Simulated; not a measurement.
# Ru3Au: the cost of one run

Computed with an electronic-structure code (DFT PBE, scalar-relativistic, plane waves, PAW, unless a step's input says otherwise).

## 1. The structure to begin with

It takes space group P-6m2 (No. 187, hexagonal). Conventional cell: a = 2.783 Å, b = 2.783 Å, c = 8.994 Å, α = 90.00°, β = 90.00°, γ = 120.00°. Ta (site symmetry -6m2) is surrounded by 6 Ta at 2.78 Å and 6 Ru at 2.88 Å. Ru (site symmetry -6m2) is surrounded by 12 Ru at 2.65 to 2.78 Å. Ru (site symmetry 3m) is surrounded by 9 Ru at 2.65 to 2.78 Å and 3 Ta at 2.88 Å.

Coordinates:

```cif
data_structure
_symmetry_space_group_name_H-M 'P-6m2'
_symmetry_Int_Tables_number 187
_cell_length_a 2.7833
_cell_length_b 2.7833
_cell_length_c 8.9941
_cell_angle_alpha 90.000
_cell_angle_beta 90.000
_cell_angle_gamma 120.000
_cell_volume 60.34
loop_
_atom_site_label
_atom_site_type_symbol
_atom_site_symmetry_multiplicity
_atom_site_Wyckoff_symbol
_atom_site_fract_x
_atom_site_fract_y
_atom_site_fract_z
_atom_site_occupancy
Ta1 Ta 1 a 0.00000 0.00000 0.00000 1
Ru1 Ru 1 b 0.00000 0.00000 0.50000 1
Ru2 Ru 2 i 0.66667 0.33333 0.26510 1
```

The structure comes from the Materials Project (structure only).

## 2. Substitution of an element, cell strained: Ta → Au, probe on a coarse mesh

What differs from the listed cell: Au takes all sites of Ta, and lengths are scaled by 0.966 as a first guess of the size; strain xx, yy, zz, yz, xz, xy = -2.3, -2.3, -3.8, +0.0, +0.0, +0.0 %; atoms moved by 0.06 Å root mean square, at most 0.08 Å.

Input file input.yaml:

```yaml
crystal:
  lattice:
    - [2.6282524385, 0.0, 0.0]
    - [-1.3141262192, 2.2761333793, 0.0]
    - [0.0, 0.0, 8.3625802632]
  atoms:
    - { symbol: Au, position: [0.0, 0.0, 0.0] }
    - { symbol: Ru, position: [0.0, 0.0, 0.5] }
    - { symbol: Ru, position: [0.66666667, 0.33333333, 0.2745392269] }
    - { symbol: Ru, position: [0.66666667, 0.33333333, 0.7254607731] }
basis:
  ecutwfc: 420
kpoints:
  mp_grid: { grid: [9, 9, 2] }
hamiltonian:
  xc: pbe
scf:
  occupations: { method: gaussian, width: 0.1 }
output:
  forces: true
  stress: true
  eigenvalues: true
```

Run with:

```sh
$ dft run input.yaml --threads 1 --pin off --max-ram 1331MiB --backend cpu --events-out ev --progress --plain --runs-dir out
```

Q: Estimate wall time and peak memory on 1 thread of an x86-64 CPU, shared host.

About 8.5 s, with a peak of 0.34 GiB.
